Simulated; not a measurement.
# Reference phase of W, 1 atom

What do PBEsol, r²SCAN, HSE06 and PBE give for the perfect crystal in this cell, and at what cost?

All numbers are computed with an electronic-structure code (PAW, plane waves).

### 1 The starting cell

1 atoms (1 W); a = 2.732 Å, b = 2.732 Å, c = 2.732 Å, α = 109.47°, β = 109.47°, γ = 109.47°.

Steps to follow: (2) PBEsol single point at a 11×11×11 mesh, on 2 threads; (3) r²SCAN single point at a 11×11×11 mesh, on 2 threads; (4) HSE06 single point at a 11×11×11 mesh, on 2 threads; (5) PBE single point at a 11×11×11 mesh, on 2 threads.

As a file:

```
CELL_PARAMETERS angstrom
-1.57725 1.57725 1.57725
1.57725 -1.57725 1.57725
1.57725 1.57725 -1.57725
ATOMIC_POSITIONS crystal
W 0.00000 0.00000 0.00000
```

### 2 PBEsol single point

File in.yaml:

```yaml
crystal:
  lattice:
    - [-1.577247, 1.577247, 1.577247]
    - [1.577247, -1.577247, 1.577247]
    - [1.577247, 1.577247, -1.577247]
  atoms:
    - { symbol: W, position: [0.000000, 0.000000, 0.000000] }
kpoints:
  mp_grid: { grid: [11, 11, 11] }
hamiltonian:
  xc: pbesol
scf:
  occupations: { method: fermi_dirac, width: 0.1 }
output:
  forces: true
  eigenvalues: true
  stress: true
  populations: true
```

On the command line:

```
> dft run in.yaml --threads 2 --pin off --max-ram 4750MiB --runs-dir r --events-out ev --progress --plain
```

The log of the run, cut to the lines that bear on the results:

```text
Pseudopotentials: kind: paw
Functional definition: PBEsol
[...]
Crystal: 1 atoms, lattice volume = 15.695 Å³
Basis set: ecut = 420 eV, 321 PW (Γ), exchange–correlation on 40×40×40 points (8 copies of the dense FFT grid, shifted against one another)
Bands: 11, of which v1, the nominal top of the filled ones, is band 7 counted from 1 (6 counted from 0)
Symmetry: 48 space group operations
Space group: Im-3m (ITA 229), of the structure as read, at distance tolerance 2.5e-5 Å
k-points: 56 of 1331
[...]
SCF iter   1: F=—  HF=-10256.555953 eV  |F-HF|=—  |Δ(HF+E_count)|=         —  Δρ=1.87e-3  dr2=1.10e-4  ethr=1.77e-3  ⟨swp⟩=5.0  Hψ=3244  notcnv=0
[...]
SCF iter   6: F=-10256.555795 eV  HF=-10256.555795 eV  |F-HF|=5.46e-12  |Δ(HF+E_count)|=  7.51e-10  Δρ=2.82e-7  dr2=3.68e-12  ethr=2.69e-12  ⟨swp⟩=1.2  Hψ=1882  notcnv=0
[...]
SCF converged after 6 iterations
Free energy (F): -10256.555795 eV
[...]
E sigma→0 (E₀):  -10256.544661 eV
Entropy (-TS):   -0.022268 eV (-22.268 meV/atom)
Fermi energy:    22.706136 eV
[...]
--- Forces (eV/Å), atoms counted from 1 ---
  atom   1  W     -0.00000000    -0.00000000     0.00000000
[...]
--- Stress (GPa, compression-positive) ---
        0.166386       0.000000      -0.000000
        0.000000       0.166386      -0.000000
        0.000000      -0.000000       0.166386
  P = ⅓ Tr σ = 0.1664 GPa (1.664 kbar)
--- Band table (eV; the first three rows and the last of 56) ---
  k-point 0: bands = ["-51.3581", "-14.9337", "-14.9337", "-14.9337", "13.0072", "21.4471", "21.4471", "21.4471", "24.9543", "24.9543", "37.2485"]
[...]
--- Löwdin populations: 1 site ---
  site symbol       q [e]
     0      W     13.8624
  spilling = 0.009825 (of n_electrons = 14.000000)
```

It took 2 s on 2 threads, shared host; peak memory 0.29 GiB.

Some levels are filled in part, so no gap can be read from this run.

### 3 r²SCAN on the same atoms

in.yaml: that of step 2 with these lines changed.

```diff
@@ -10,3 +10,3 @@
 hamiltonian:
-  xc: pbesol
+  xc: r2scan
 scf:
@@ -16,3 +16,2 @@
   eigenvalues: true
-  stress: true
   populations: true
```

On the command line:

```
> dft run in.yaml --threads 2 --pin off --max-ram 4750MiB --runs-dir r --events-out ev --progress --plain
```

The log of the run, cut to the lines that bear on the results:

```text
[... 1 set-up line as earlier in the session ...]
Functional definition: r2SCAN
[...]
Crystal: 1 atoms, lattice volume = 15.695 Å³
Basis set: ecut = 500 eV, 381 PW (Γ), exchange–correlation on 80×80×80 points (64 copies of the dense FFT grid, shifted against one another)
Bands: 11, of which v1, the nominal top of the filled ones, is band 7 counted from 1 (6 counted from 0)
[... 2 set-up lines as earlier in the session ...]
k-points: 56 of 1331
[...]
SCF iter   1: F=—  HF=-10397.266519 eV  |F-HF|=—  |Δ(HF+E_count)|=         —  Δρ=6.60e-3  dr2=2.30e-3  dr2_τ=5.45e-2  ethr=1.77e-3  ⟨swp⟩=5.0  Hψ=3599  notcnv=0
[...]
SCF iter   6: F=-10397.285174 eV  HF=-10397.285174 eV  |F-HF|=6.66e-10  |Δ(HF+E_count)|=   1.10e-8  Δρ=3.76e-6  dr2=6.52e-10  dr2_τ=2.07e-10  ethr=5.20e-11  ⟨swp⟩=1.9  Hψ=2029  notcnv=0
[...]
SCF converged after 6 iterations
Free energy (F): -10397.285174 eV
[...]
E sigma→0 (E₀):  -10397.275407 eV
Entropy (-TS):   -0.019533 eV (-19.533 meV/atom)
Fermi energy:    22.709069 eV
[...]
--- Forces (eV/Å), atoms counted from 1 ---
  atom   1  W     -0.00000000    -0.00000000     0.00000000
[...]
--- Band table (eV; the first three rows and the last of 56) ---
  k-point 0: bands = ["-53.2932", "-16.1828", "-16.1828", "-16.1828", "12.5521", "21.4144", "21.4144", "21.4144", "25.2952", "25.2952", "37.9015"]
[...]
--- Löwdin populations: 1 site ---
  site symbol       q [e]
     0      W     13.8464
  spilling = 0.010974 (of n_electrons = 14.000000)
```

Wall time 2.5 s (2 threads, shared host); peak memory 0.33 GiB.

Levels at the Fermi energy are partly filled, so no gap is read here.

### 4 Single point with HSE06

in.yaml: that of step 3 with these lines changed.

```diff
@@ -10,3 +10,3 @@
 hamiltonian:
-  xc: r2scan
+  xc: hse06
 scf:
```

On the command line:

```
> dft run in.yaml --threads 2 --pin off --max-ram 4750MiB --runs-dir r --events-out ev --progress --plain
```

The log of the run, cut to the lines that bear on the results:

```text
[... 1 set-up line as earlier in the session ...]
Functional definition: HSE06
[...]
Crystal: 1 atoms, lattice volume = 15.695 Å³
Basis set: ecut = 420 eV, 321 PW (Γ), exchange–correlation on 40×40×40 points (8 copies of the dense FFT grid, shifted against one another)
Bands: 11, of which v1, the nominal top of the filled ones, is band 7 counted from 1 (6 counted from 0)
[... 2 set-up lines as earlier in the session ...]
k-points: 56 of 1331
[...]
SCF iter   1: F=—  HF=-10384.796952 eV  |F-HF|=—  |Δ(HF+E_count)|=         —  Δρ=4.61e-3  dr2=2.79e-3  ethr=1.77e-3  ⟨swp⟩=5.9  Hψ=2371  notcnv=0
[...]
Frozen-core exchange: fock
[...]
SCF 2 stopped early in 5 iterations: F = -10385.731849 eV  dr2 = 3.08e-6
hybrid outer 1: dexx = +5.939e-3 eV, tail = 1.25e-5 eV
[...]
hybrid outer 2: dexx = +1.462e-7 eV, tail = 1.23e-7 eV, Δε = 2.77e-3 eV (about 3.44e-4 eV left of the loop's levels)
hybrid SCF converged: 2 outer / 7 inner (+5 warm-up), last move |dexx| = 1.46e-7 eV, tail = 1.23e-7 eV
Stability not checked: this state was not tested for a lower state beside it, because the functional holds exact exchange (a hybrid, or Hartree-Fock), whose exchange loop this test does not read (fock_operator; see scf.lower_state_search)
Free energy (F): -10385.731861 eV
[...]
E sigma→0 (E₀):  -10385.724183 eV
Entropy (-TS):   -0.015357 eV (-15.357 meV/atom)
Fermi energy:    22.736412 eV
[...]
--- Forces (eV/Å), atoms counted from 1 ---
  atom   1  W      0.00000000     0.00000000    -0.00000000
[...]
--- Band table (eV; the first three rows and the last of 56) ---
  k-point 0: bands = ["-55.3516", "-17.4243", "-17.4243", "-17.4243", "11.7705", "21.2908", "21.2908", "21.2908", "25.8345", "25.8345", "38.1335"]
[...]
--- Löwdin populations: 1 site ---
  site symbol       q [e]
     0      W     13.8245
  spilling = 0.012534 (of n_electrons = 14.000000)
```

It took 28 s on 2 threads, shared host; peak memory 1.8 GiB.

Filled bands differ in number between k points, as in a metal.

Levels at the Fermi energy are partly filled, so no gap is read here.

### 5 PBE on the same atoms

in.yaml: that of step 4 with these lines changed.

```diff
@@ -10,3 +10,3 @@
 hamiltonian:
-  xc: hse06
+  xc: pbe
 scf:
```

On the command line:

```
> dft run in.yaml --threads 2 --pin off --max-ram 4750MiB --runs-dir r --events-out ev --progress --plain
```

The log of the run, cut to the lines that bear on the results:

```text
[... 1 set-up line as earlier in the session ...]
Functional definition: PBE
[...]
Crystal: 1 atoms, lattice volume = 15.695 Å³
Basis set: ecut = 420 eV, 321 PW (Γ), exchange–correlation on 40×40×40 points (8 copies of the dense FFT grid, shifted against one another)
Bands: 11, of which v1, the nominal top of the filled ones, is band 7 counted from 1 (6 counted from 0)
[... 2 set-up lines as earlier in the session ...]
k-points: 56 of 1331
[...]
SCF iter   1: F=—  HF=-10384.801349 eV  |F-HF|=—  |Δ(HF+E_count)|=         —  Δρ=1.74e-3  dr2=1.82e-4  ethr=1.77e-3  ⟨swp⟩=5.0  Hψ=3246  notcnv=0
[...]
SCF iter   6: F=-10384.801082 eV  HF=-10384.801082 eV  |F-HF|=4.81e-9  |Δ(HF+E_count)|=   5.96e-8  Δρ=7.15e-6  dr2=6.14e-9  ethr=7.14e-10  ⟨swp⟩=4.3  Hψ=2066  notcnv=0
[...]
SCF converged after 6 iterations
Free energy (F): -10384.801082 eV
[...]
E sigma→0 (E₀):  -10384.790033 eV
Entropy (-TS):   -0.022099 eV (-22.099 meV/atom)
Fermi energy:    22.881628 eV
[...]
--- Forces (eV/Å), atoms counted from 1 ---
  atom   1  W     -0.00000000     0.00000000    -0.00000000
[...]
--- Band table (eV; the first three rows and the last of 56) ---
  k-point 0: bands = ["-51.2092", "-14.7943", "-14.7943", "-14.7943", "13.1932", "21.6254", "21.6254", "21.6254", "25.1546", "25.1546", "37.4117"]
[...]
--- Löwdin populations: 1 site ---
  site symbol       q [e]
     0      W     13.8605
  spilling = 0.009962 (of n_electrons = 14.000000)
```

It took 1.4 s on 2 threads, shared host; peak memory 0.29 GiB.

Levels at the Fermi energy are partly filled, so no gap is read here.

### 6 Outcome

| level | time | energy (eV/atom) | pressure (GPa) |
| --- | --- | --- | --- |
| PBEsol | 2 s (2 CPU threads) | -10256.5447 | 0.17 |
| r²SCAN | 2.5 s (2 CPU threads) | -10397.2754 | - |
| HSE06 | 28 s (2 CPU threads) | -10385.7242 | - |
| PBE | 1.4 s (2 CPU threads) | -10384.7900 | - |

**What this shows.** No level run gives a gap: levels at the Fermi energy are partly filled. The price of HSE06 is about 14 times the time of PBEsol here.
